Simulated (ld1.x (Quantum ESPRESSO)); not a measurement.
# Pseudopotential generation for terbium: ultrasoft, PBE

Aim: build the potential from the settings below, then test how well it stands in for the atom: other configurations, scattering, ghost states and the plane-wave cutoff that it needs.

The numbers are computed with ld1.x (Quantum ESPRESSO) 7.5 (PBE, scalar-relativistic, spin-unpolarised reference atom).

**1. The design**

The settings as typed:

| Property | Result |
| --- | --- |
| element | terbium (Tb, Z = 65) |
| type | ultrasoft |
| frozen core | [Kr] 4d10 |
| valence charge | 19 |
| reference configuration | 4f9 5s2 5p6 5d0 6s2 6p0 |
| partial waves | 5s (bound): rcut 2.05, rcutus 2.55 bohr; 6s (bound): rcut 2.05, rcutus 2.55 bohr; 5p (bound): rcut 2.10, rcutus 2.45 bohr; 6p (bound, empty): rcut 2.10, rcutus 2.45 bohr; 5d (bound, empty): rcut 2.05, rcutus 2.25 bohr; 5d channel at 1.15 Ry: rcut 2.05, rcutus 2.25 bohr; 4f (bound): rcut 0.60, rcutus 0.65 bohr; 4f channel at 1.6 Ry: rcut 0.60, rcutus 0.65 bohr |
| local potential | all-electron potential smoothed inside 1.60 bohr (lloc = -1) |
| core correction | a·sin(br)/r model core, default radius (core density twice the valence density) |
| augmentation charge | PSQ, inside the norm-conserving radii |

The outer shells as boxes (Hund's rule for the drawing; the calculation is spin-unpolarised):

```
[Kr] core
4d [↑↓][↑↓][↑↓][↑↓][↑↓]
4f [↑↓][↑↓][↑ ][↑ ][↑ ][↑ ][↑ ]
5s [↑↓]
5p [↑↓][↑↓][↑↓]
5d [  ][  ][  ][  ][  ]
6s [↑↓]
6p [  ][  ][  ]
```

An earlier all-electron run gives the scale for the radii.

All-electron outer shells of the reference configuration (PBE, scalar-relativistic, ld1.x):

```tsv
shell	level (eV)	outermost node (bohr)	outermost maximum (bohr)
4p	-280.37	0.28	0.53
4d	-146.92	0.26	0.55
5s	-47.48	0.64	1.18
5p	-24.83	0.69	1.35
6s	-3.70	1.60	3.54
4f	-3.03	–	0.56
5d	-1.30	0.78	2.12
6p	-1.17	1.96	4.83
```

**2. Generation**

Input file Tb.in:

```
 &input
   title='Tb', zed=65., rel=1, dft='PBE', iswitch=3,
   config='[Xe] 4f9 5d0 6s2 6p0',
   nld=4, rlderiv=2.75, eminld=-5.0, emaxld=5.0, deld=0.02
 /
 &inputp
   pseudotype=3, tm=.true., lloc=-1, rcloc=1.60,
   nlcc=.true.,
   which_augfun='PSQ', rmatch_augfun_nc=.true.,
   file_pseudopw='Tb.UPF', file_wfcaegen='ae.wfc', file_wfcncgen='nc.wfc', file_beta='beta', file_chi='chi', file_wfcusgen='us.wfc'
 /
8
5S  1  0   2.00   0.00  2.05  2.55  0.0
6S  2  0   2.00   0.00  2.05  2.55  0.0
5P  2  1   6.00   0.00  2.10  2.45  0.0
6P  3  1   0.00   0.00  2.10  2.45  0.0
5D  3  2   0.00   0.00  2.05  2.25  0.0
5D  3  2   0.00   1.15  2.05  2.25  0.0
4F  4  3   9.00   0.00  0.60  0.65  0.0
4F  4  3   0.00   1.60  0.60  0.65  0.0
 &test
   configts(1)='4f9 5s2 5p6 5d0 6s2 6p0'
 /
```

The run is started by

```sh
$ ld1.x < Tb.in > Tb.out
```

What the program wrote to Tb.out (without the banner and most projector matrices):

```text
     Program LD1 v.7.5
     --------------------------- All-electron run ----------------------------

     Tb
     scalar relativistic calculation

     atomic number is 65.00
     dft =PBE   lsd =0 sic =0 latt =0  beta=0.20 tr2=1.0E-14
     Exchange-correlation= PBE
                           (   1   4   3   4   0   0   0)
     mesh =1263 r(mesh) =  99.54529 a.u. xmin = -7.00 dx = 0.01250
     1 Ry =  13.60569312 eV, c = 137.03599908

     n l     nl                  e(Ry)          e(Ha)          e(eV)
     1 0     1S 1( 2.00)     -3811.8057     -1905.9029    -51862.2592
     2 0     2S 1( 2.00)      -631.8709      -315.9354     -8597.0414
     2 1     2P 1( 6.00)      -561.4285      -280.7143     -7638.6239
     3 0     3S 1( 2.00)      -140.1452       -70.0726     -1906.7726
     3 1     3P 1( 6.00)      -118.4253       -59.2126     -1611.2582
     4 0     4S 1( 2.00)       -27.7556       -13.8778      -377.6348
     4 1     4P 1( 6.00)       -20.6065       -10.3033      -280.3658
     3 2     3D 1(10.00)       -90.1443       -45.0722     -1226.4764
     5 0     5S 1( 2.00)        -3.4900        -1.7450       -47.4834
     5 1     5P 1( 6.00)        -1.8249        -0.9125       -24.8292
     4 2     4D 1(10.00)       -10.7983        -5.3992      -146.9188
     4 3     4F 1( 9.00)        -0.2226        -0.1113        -3.0293
     5 2     5D 1( 0.00)        -0.0956        -0.0478        -1.3001
     6 0     6S 1( 2.00)        -0.2723        -0.1361        -3.7045
     6 1     6P 1( 0.00)        -0.0861        -0.0431        -1.1719

     final scf error:  9.3E-15 reached in  29 iterations

     Etot =  -23417.890058 Ry,  -11708.945029 Ha, -318616.625721 eV

     Ekin =   25206.987023 Ry,   12603.493512 Ha,  342958.529995 eV
     Encl =  -57232.422066 Ry,  -28616.211033 Ha, -778686.771319 eV
     Eh   =    9119.289929 Ry,    4559.644965 Ha,  124074.260275 eV
     Exc  =    -511.744945 Ry,    -255.872472 Ha,   -6962.644673 eV

     normalization and overlap integrals

     s(1S/1S) =  1.000000  <r> =   0.0215  <r2> =    0.0006  r(max) =   0.0136
     s(2S/2S) =  1.000000  <r> =   0.0915  <r2> =    0.0099  r(max) =   0.0772
     s(2P/2P) =  1.000000  <r> =   0.0809  <r2> =    0.0080  r(max) =   0.0632
     s(3S/3S) =  1.000000  <r> =   0.2393  <r2> =    0.0655  r(max) =   0.2205
     s(3P/3P) =  1.000000  <r> =   0.2381  <r2> =    0.0657  r(max) =   0.2150
     s(4S/4S) =  1.000000  <r> =   0.5414  <r2> =    0.3309  r(max) =   0.5031
     s(4P/4P) =  1.000000  <r> =   0.5736  <r2> =    0.3743  r(max) =   0.5289
     s(3D/3D) =  1.000000  <r> =   0.2165  <r2> =    0.0551  r(max) =   0.1761
     s(5S/5S) =  1.000000  <r> =   1.3267  <r2> =    1.9829  r(max) =   1.1772
     s(5P/5P) =  1.000000  <r> =   1.5733  <r2> =    2.8232  r(max) =   1.3507
     s(4D/4D) =  1.000000  <r> =   0.6238  <r2> =    0.4517  r(max) =   0.5491
     s(4F/4F) =  1.000000  <r> =   0.9101  <r2> =    1.1651  r(max) =   0.5561
     s(5D/5D) =  1.000000  <r> =   3.4626  <r2> =   15.4701  r(max) =   2.1183
     s(6S/6S) =  1.000000  <r> =   4.1636  <r2> =   19.7612  r(max) =   3.5364
     s(6P/6P) =  1.000000  <r> =   5.9742  <r2> =   41.2636  r(max) =   4.8337

     ------------------------ End of All-electron run ------------------------

     --------------------- Generating US pseudopotential ---------------------

      Generating local potential from pseudized AE potential:
      Matching radius rcloc =   1.6000

      Local pseudo, rcloc= 1.609 Estimated cut-off energy=     9.66 Ry

      Computing core charge for nlcc:

       r > 0.79 : true rho core
       r < 0.79 : rho core = a sin(br)/r    a=  46.22  b=   3.33

      Integrated core pseudo-charge :  14.76
      Wfc-us  5S rcutus= 2.523  Estimated cut-off energy=     9.01 Ry
      Wfc-us  6S rcutus= 2.523  Estimated cut-off energy=    18.36 Ry
      Wfc-us  5P rcutus= 2.461  Estimated cut-off energy=    14.04 Ry
      Wfc-us  6P rcutus= 2.461  Estimated cut-off energy=    25.80 Ry
      Wfc-us  5D rcutus= 2.227  Estimated cut-off energy=    22.42 Ry
      Wfc-us  5D rcutus= 2.227  Estimated cut-off energy=    26.30 Ry
      Wfc-us  4F rcutus= 0.654  Estimated cut-off energy=   358.88 Ry
      Wfc-us  4F rcutus= 0.654  Estimated cut-off energy=   364.00 Ry

     Q pseudized with Bessel functions
     Expected ecutrho=    1596.2054 due to l1=  3   l2=  3

     ------------------- End of pseudopotential generation -------------------

     [... the all-electron block is printed once more ...]


     Computing logarithmic derivative in   2.73705
     Computing logarithmic derivative in   2.73705
     Computing the partial wave expansion
     R is outside the sphere for l=    0 j= 0.00
     R is outside the sphere for l=    0 j= 0.00
     R is outside the sphere for l=    1 j= 0.00
     R is outside the sphere for l=    1 j= 0.00
     R is outside the sphere for l=    2 j= 0.00
     R is outside the sphere for l=    2 j= 0.00
     R is outside the sphere for l=    3 j= 0.00
     R is outside the sphere for l=    3 j= 0.00

     ---------------------- Testing the pseudopotential ----------------------

     Tb
     scalar relativistic calculation

     atomic number is 65.00   valence charge is 19.00
     dft =PBE   lsd =0 sic =0 latt =0  beta=0.20 tr2=1.0E-14
     mesh =1263 r(mesh) =  99.54529 xmin = -7.00 dx = 0.01250

     n l     nl             e AE (Ry)        e PS (Ry)    De AE-PS (Ry)
     4 3     4F   1( 9.00)       -0.22265       -0.22262       -0.00003
     1 0     5S   1( 2.00)       -3.48997       -3.48993       -0.00003
     2 1     5P   1( 6.00)       -1.82491       -1.82489       -0.00003
     3 2     5D   1( 0.00)       -0.09556       -0.09555       -0.00001
     2 0     6S   1( 2.00)       -0.27228       -0.27227       -0.00001
     3 1     6P   1( 0.00)       -0.08613       -0.08613       -0.00000

     eps = 5.0E-15  iter = 10

     Etot =  -23417.890058 Ry,  -11708.945029 Ha, -318616.625721 eV
     Etotps =  -326.309983 Ry,    -163.154991 Ha,   -4439.673485 eV

     Ekin =     280.606647 Ry,     140.303324 Ha,    3817.847929 eV
     Encl =    -676.318852 Ry,    -338.159426 Ha,   -9201.786750 eV
     Ehrt =     271.125388 Ry,     135.562694 Ha,    3688.848831 eV
     Ecxc =     -83.153491 Ry,     -41.576745 Ha,   -1131.360877 eV
     (Ecc =     -39.461271 Ry,     -19.730636 Ha,    -536.897948 eV)
     Epseu=    -118.569676 Ry,     -59.284838 Ha,   -1613.222619 eV

     ---------------------- End of pseudopotential test ----------------------
```

It took 1.6 s on 1 thread of Neoverse-V2, shared host. (Generation and the later configuration tests together.)

All-electron and pseudo partial waves u(r) = r·R(r), from the program's wave files:

```csv
r (bohr),5d AE,5d PS
0.128,0.1366,0.0009
0.255,-0.0035,0.0073
0.382,-0.1768,0.0235
0.510,-0.2071,0.0525
0.638,-0.1315,0.0951
0.765,-0.0145,0.1491
0.893,0.1079,0.2119
1.020,0.2169,0.2779
1.148,0.3084,0.3429
1.275,0.3804,0.4011
1.402,0.4355,0.4499
1.530,0.4763,0.4875
1.658,0.5049,0.5134
1.785,0.5235,0.5292
1.912,0.5346,0.5375
2.040,0.5399,0.5406
2.168,0.5405,0.5405
2.295,0.5377,0.5377
2.422,0.5325,0.5325
2.550,0.5253,0.5253
2.678,0.5168,0.5168
2.805,0.5074,0.5074
2.932,0.4974,0.4974
3.060,0.4869,0.4869
3.188,0.4763,0.4763
3.315,0.4655,0.4655
```

**3. Testing the new file in other configurations**

Input file Tb.test.in:

```
 &input
   title='Tb', zed=65., rel=1, dft='PBE', iswitch=2,
   config='[Xe] 4f9 5d0 6s2 6p0'
 /
 &test
   file_pseudo='Tb.UPF', nconf=8,
   configts(1)='4f9 5s2 5p6 5d0 6s2 6p0',
   configts(2)='4f9 5s2 5p6 5d0 6s1 6p0',
   configts(3)='4f9 5s2 5p6 5d0 6s0 6p0',
   configts(4)='4f8 5s2 5p6 5d0 6s0 6p0',
   configts(5)='4f9 5s2 5p6 5d0 6s0 6p2',
   configts(6)='4f8 5s2 5p6 5d1 6s1 6p0',
   configts(7)='4f9 5s2 5p6 5d0 6s1.5 6p0',
   configts(8)='4f9 5s2 5p6 5d1 6s1 6p0'
 /
```

The run is started by

```sh
$ ld1.x < Tb.test.in > Tb.test.out
```

Tb.test.out, the pseudopotential blocks:

```text
     ---------------------- Testing the pseudopotential ----------------------

     Tb
     scalar relativistic calculation

     atomic number is 65.00   valence charge is 19.00
     dft =PBE   lsd =0 sic =0 latt =0  beta=0.20 tr2=1.0E-14
     mesh =1263 r(mesh) =  99.54529 xmin = -7.00 dx = 0.01250

     n l     nl             e AE (Ry)        e PS (Ry)    De AE-PS (Ry)
     4 3     4F   1( 9.00)       -0.22265       -0.22262       -0.00003
     1 0     5S   1( 2.00)       -3.48997       -3.48993       -0.00003
     2 1     5P   1( 6.00)       -1.82491       -1.82489       -0.00003
     3 2     5D   1( 0.00)       -0.09556       -0.09555       -0.00001
     2 0     6S   1( 2.00)       -0.27228       -0.27227       -0.00001
     3 1     6P   1( 0.00)       -0.08613       -0.08613       -0.00000

     eps = 3.8E-15  iter = 10

     Etot =  -23417.890058 Ry,  -11708.945029 Ha, -318616.625721 eV
     Etotps =  -326.309983 Ry,    -163.154992 Ha,   -4439.673493 eV

     Ekin =     280.606646 Ry,     140.303323 Ha,    3817.847920 eV
     Encl =    -676.318852 Ry,    -338.159426 Ha,   -9201.786751 eV
     Ehrt =     271.125388 Ry,     135.562694 Ha,    3688.848832 eV
     Ecxc =     -83.153491 Ry,     -41.576745 Ha,   -1131.360877 eV
     (Ecc =     -39.461271 Ry,     -19.730636 Ha,    -536.897948 eV)
     Epseu=    -118.569675 Ry,     -59.284838 Ha,   -1613.222618 eV

     ---------------------- End of pseudopotential test ----------------------

     ---------------------- Testing the pseudopotential ----------------------

     Tb
     scalar relativistic calculation

     atomic number is 65.00   valence charge is 19.00
     dft =PBE   lsd =0 sic =0 latt =0  beta=0.20 tr2=1.0E-14
     mesh =1263 r(mesh) =  99.54529 xmin = -7.00 dx = 0.01250

     n l     nl             e AE (Ry)        e PS (Ry)    De AE-PS (Ry)
     4 3     4F   1( 9.00)       -0.68946       -0.69078        0.00133
     1 0     5S   1( 2.00)       -3.96157       -3.96014       -0.00143
     2 1     5P   1( 6.00)       -2.29533       -2.29288       -0.00245
     3 2     5D   1( 0.00)       -0.51132       -0.51055       -0.00078
     2 0     6S   1( 1.00)       -0.64230       -0.64206       -0.00024
     3 1     6P   1( 0.00)       -0.39677       -0.39668       -0.00009

     eps = 6.7E-15  iter = 13

     Etot =  -23417.437082 Ry,  -11708.718541 Ha, -318610.462666 eV
     Etotps =  -325.856930 Ry,    -162.928465 Ha,   -4433.509391 eV
     dEtot_ae =       0.452976 Ry
     dEtot_ps =       0.453053 Ry,   Delta E=      -0.000077 Ry

     Ekin =     280.360688 Ry,     140.180344 Ha,    3814.501480 eV
     Encl =    -667.432106 Ry,    -333.716053 Ha,   -9080.876419 eV
     Ehrt =     262.523806 Ry,     131.261903 Ha,    3571.818345 eV
     Ecxc =     -82.866272 Ry,     -41.433136 Ha,   -1127.453069 eV
     (Ecc =     -39.461271 Ry,     -19.730636 Ha,    -536.897948 eV)
     Epseu=    -118.443045 Ry,     -59.221523 Ha,   -1611.499727 eV

     ---------------------- End of pseudopotential test ----------------------

     ---------------------- Testing the pseudopotential ----------------------

     Tb
     scalar relativistic calculation

     atomic number is 65.00   valence charge is 19.00
     dft =PBE   lsd =0 sic =0 latt =0  beta=0.20 tr2=1.0E-14
     mesh =1263 r(mesh) =  99.54529 xmin = -7.00 dx = 0.01250

     n l     nl             e AE (Ry)        e PS (Ry)    De AE-PS (Ry)
     4 3     4F   1( 9.00)       -1.23653       -1.24152        0.00499
     1 0     5S   1( 2.00)       -4.51437       -4.51231       -0.00206
     2 1     5P   1( 6.00)       -2.84375       -2.83919       -0.00455
     3 2     5D   1( 0.00)       -0.99868       -0.99693       -0.00175
     2 0     6S   1( 0.00)       -1.05344       -1.05316       -0.00028
     3 1     6P   1( 0.00)       -0.73916       -0.73910       -0.00006

     eps = 5.0E-15  iter = 11

     Etot =  -23416.590081 Ry,  -11708.295041 Ha, -318598.938634 eV
     Etotps =  -325.009906 Ry,    -162.504953 Ha,   -4421.985047 eV
     dEtot_ae =       1.299977 Ry
     dEtot_ps =       1.300077 Ry,   Delta E=      -0.000100 Ry

     Ekin =     279.594098 Ry,     139.797049 Ha,    3804.071502 eV
     Encl =    -656.962074 Ry,    -328.481037 Ha,   -8938.424366 eV
     Ehrt =     252.896442 Ry,     126.448221 Ha,    3440.831381 eV
     Ecxc =     -82.557806 Ry,     -41.278903 Ha,   -1123.256174 eV
     (Ecc =     -39.461271 Ry,     -19.730636 Ha,    -536.897948 eV)
     Epseu=    -117.980567 Ry,     -58.990283 Ha,   -1605.207389 eV

     ---------------------- End of pseudopotential test ----------------------
```

5 tests gave no usable energy difference (4f8 5s2 5p6 5d0 6s0 6p0; 4f9 5s2 5p6 5d0 6s0 6p2; 4f8 5s2 5p6 5d1 6s1 6p0; 4f9 5s2 5p6 5d0 6s1.5 6p0; others); the test run stopped with "negative rho".

Energies count from the reference configuration 4f9 5s2 5p6 5d0 6s2 6p0; the error is all-electron less pseudo.

```tsv
valence configuration	charge	ΔE all-electron (eV)	error AE − PS (meV)
4f9 5s2 5p6 5d0 6s1 6p0	+1	6.163	-1.0
4f9 5s2 5p6 5d0 6s0 6p0	+2	17.687	-1.4
```

**4. Does it scatter like the atom?**

Taken from the files of the generation run. The phase is arctan(r·u′/u) with u = r·R, unwrapped, with energies in Ry. A pole is an energy at which the radial function vanishes at the test radius. The pseudo phase is shifted by a multiple of π to meet the all-electron one at the reference energy. Levels narrower than the energy grid can be missing from the poles. Left out: s, p, where the overlap operator is not positive , so their phases aren't trusted. The last column is the largest difference on the grid between −1 and +1 Ry.

```tsv
channel	radius (bohr)	reference (Ry)	poles AE	poles PS	window around the reference with phases within 0.05 rad (Ry)	largest difference near zero (rad)
d	2.74	-0.10	0.98	0.98	below 3.6	0.000
f	2.74	-0.22	-0.18, 4.10	-0.18, 4.10	the whole range	0.000
```

Phases (rad) along the scan:

```csv
E (Ry),f AE,f PS,d AE,d PS
-5.00,1.419,1.419,1.404,1.404
-4.48,1.411,1.411,1.394,1.394
-3.96,1.403,1.403,1.381,1.381
-3.44,1.393,1.393,1.366,1.366
-2.92,1.381,1.381,1.346,1.346
-2.40,1.366,1.366,1.319,1.319
-1.88,1.347,1.347,1.278,1.278
-1.36,1.319,1.319,1.209,1.209
-0.84,1.274,1.274,1.053,1.053
-0.32,0.959,0.959,0.423,0.423
0.20,-1.876,-1.876,-1.121,-1.121
0.72,-2.012,-2.012,-1.493,-1.493
1.24,-2.267,-2.266,-1.626,-1.626
1.76,-3.037,-3.037,-1.716,-1.716
2.28,-4.083,-4.083,-1.811,-1.812
2.80,-4.449,-4.449,-1.959,-1.962
3.32,-4.597,-4.597,-2.310,-2.328
3.84,-4.681,-4.681,-3.374,-3.447
4.36,-4.742,-4.742,-4.185,-4.223
4.88,-4.797,-4.797,-4.436,-4.459
```

**5. Cutoff and ghost test in a Bessel basis**

A separate test, outside the generator: the pseudo-atom's Hamiltonian at the reference potential is diagonalised in spherical Bessel functions j_l(qr) that vanish at 20 bohr, with q² up to the cutoff.

No cutoffs are read. The overlap operator is not positive in s, p (lowest eigenvalue -0.159), so the test is not defined there. The ghost test is not conclusive.

**6. Summary of results**

| quantity | value |
| --- | --- |
| cutoffs | not determined |
| bound ghosts | not determined |
| largest test error (AE − PS) | -1.4 meV, for 4f9 5s2 5p6 5d0 6s0 6p0 (5 tests unsolved) |
| largest phase difference near zero energy, channels read | 0.000 rad |
| lowest eigenvalue of the overlap (Bessel basis) | -0.159 (p) |
| density cutoff estimated by the generator | 1596 Ry |

In words: The overlap operator is not positive definite in s, p, so a plane-wave run would break down once the basis is large enough. By total energies transferability is very good where solved: the largest error is 1.4 meV on 17.7 eV, for 4f9 5s2 5p6 5d0 6s0 6p0. The test run broke off, so later configurations gave nothing; the verdict rests on few tests. No cutoffs are read. Ghosts could not be judged. Near zero energy the phases of the channels with partial waves that could be evaluated agree within 0.001 rad. These are tests on the free atom; a crystal test is still owed.
